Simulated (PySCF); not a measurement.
# RPA@PBE/def2-SVP run of CH5BClN (SMILES CNBCl)

Aim: the energy change on altering one bond length of CH5BClN at RPA@PBE/def2-SVP, from 2 runs. Input form: a Python script.

Program for the calculation: PySCF 2.14.0.

## Step 1: The structure to begin with

The species is CH5BClN (9 atoms), typed as a singlet with charge 0. As SMILES, `CNBCl`. Geometry: relaxed at PBE0-D4/def2-TZVP.

Bond lengths: C1–N2 1.445 Å, N2–B3 1.381 Å, B3–Cl4 1.771 Å, C1–H5 1.094 Å, C1–H6 1.094 Å, C1–H7 1.090 Å, N2–H8 1.009 Å, B3–H9 1.192 Å. Some angles: C1–N2–B3 126.0°, N2–B3–Cl4 119.6°, C1–N2–H8 115.0°, B3–N2–H8 119.0°, N2–C1–H5 111.4°, N2–C1–H6 111.4°, N2–C1–H7 109.2°, N2–B3–H9 121.5°, Cl4–B3–H9 118.9°, H5–C1–H6 108.3°.

## Step 2: The energy at RPA@PBE/def2-SVP

File job.py:

```python
from pyscf import gto, dft
from pyscf.gw.rpa import RPA

mol = gto.Mole()
mol.atom = '''
C        0.510100       0.482100      -0.973400
N       -0.407900      -0.226000      -0.111700
B       -0.261100      -0.415200       1.248200
Cl      -1.495300      -1.314500       2.144800
H        0.907000      -0.170400      -1.756500
H        0.027900       1.338900      -1.452800
H        1.346700       0.849900      -0.380000
H       -1.220500      -0.605500      -0.573900
H        0.681600       0.014200       1.838200
'''
mol.verbose = 3
mol.basis = 'def2-svp'
mol.max_memory = 1860
mol.build()

calc0 = dft.RKS(mol, xc='pbe')
calc0.conv_tol = 1e-10
calc0.grids.level = 5
calc0.kernel()
if not calc0.converged:
    calc0 = calc0.newton().run(calc0.mo_coeff, calc0.mo_occ)

rpa = RPA(calc0, frozen=8)
rpa.kernel()
e_exx = calc0.to_hf().energy_tot(calc0.make_rdm1())
e_tot = e_exx + rpa.e_corr
print(f'total energy: {e_tot:.8f} hartree')
```

Command:

```
$ OMP_NUM_THREADS=1 python job.py
```

The log of the run:

```text
converged SCF energy = -580.404473414418
E(RPA) = -579.832166995715  E_corr = -0.877165332536212  E_hf = -578.955001663179
total energy: -580.11179003 hartree
```

Wall time 17 s (1 thread of Intel Xeon Platinum 8488C (Sapphire Rapids), shared host); peak memory 0.43 GiB.

## Step 3: The distorted shape, same level

File job.py:

```python
from pyscf import gto, dft
from pyscf.gw.rpa import RPA

mol = gto.Mole()
mol.atom = '''
C      0.922347     0.964654    -2.224846
N     -0.812422    -0.373461    -0.596469
B     -0.493407    -0.784614     2.358756
Cl    -2.825707    -2.484045     4.053085
H      1.672379    -0.268392    -3.704691
H      0.011121     2.583772    -3.130781
H      2.503292     1.659695    -1.103483
H     -2.348013    -1.090612    -1.469901
H      1.288037     0.026834     3.473695
'''
mol.unit = 'bohr'
mol.verbose = 3
mol.max_memory = 1860
mol.basis = 'def2-svp'
mol.build()

mf = dft.RKS(mol, xc='pbe')
mf.grids.level = 5
mf.conv_tol = 1e-10
mf.kernel()
if not mf.converged:
    mf = mf.newton().run(mf.mo_coeff, mf.mo_occ)

rpa = RPA(mf, frozen=8)
rpa.kernel()
e_exx = mf.to_hf().energy_tot(mf.make_rdm1())
e_final = e_exx + rpa.e_corr
print(f'total energy: {e_final:.8f} hartree')
```

Command:

```
$ OMP_NUM_THREADS=1 python job.py
```

The log of the run:

```text
converged SCF energy = -580.384574307578
E(RPA) = -579.812458155961  E_corr = -0.886447028465712  E_hf = -578.926011127495
total energy: -580.09200886 hartree
```

It took 17 s on 1 thread of Intel Xeon Platinum 8488C (Sapphire Rapids), shared host; peak memory 0.43 GiB.

## Step 4: What came out

Level: RPA@PBE/def2-SVP, 8 core orbitals frozen.

```
                                                         quantity          value
                                        first shape: total energy  -580.11179 Eh
               first shape: dipole moment (PBE Kohn–Sham density)         2.86 D
                first shape: HOMO energy (PBE Kohn–Sham orbitals)       -6.30 eV
                first shape: LUMO energy (PBE Kohn–Sham orbitals)       -0.35 eV
              first shape: HOMO–LUMO gap (PBE Kohn–Sham orbitals)        5.95 eV
                    first shape: RPA correlation energy (valence)     -877.2 mEh
                                    distorted shape: total energy  -580.09201 Eh
           distorted shape: dipole moment (PBE Kohn–Sham density)         2.15 D
            distorted shape: HOMO energy (PBE Kohn–Sham orbitals)       -5.77 eV
            distorted shape: LUMO energy (PBE Kohn–Sham orbitals)       -1.13 eV
          distorted shape: HOMO–LUMO gap (PBE Kohn–Sham orbitals)        4.64 eV
                distorted shape: RPA correlation energy (valence)     -886.4 mEh
energy change with the N2–B3 bond stretched from 1.381 to 1.588 Å       0.538 eV
```

With the N2–B3 bond stretched from 1.381 to 1.588 Å the energy rises by 0.54 eV (51.9 kJ/mol). The first shape isn't relaxed at this level, so the change isn't measured from a minimum.
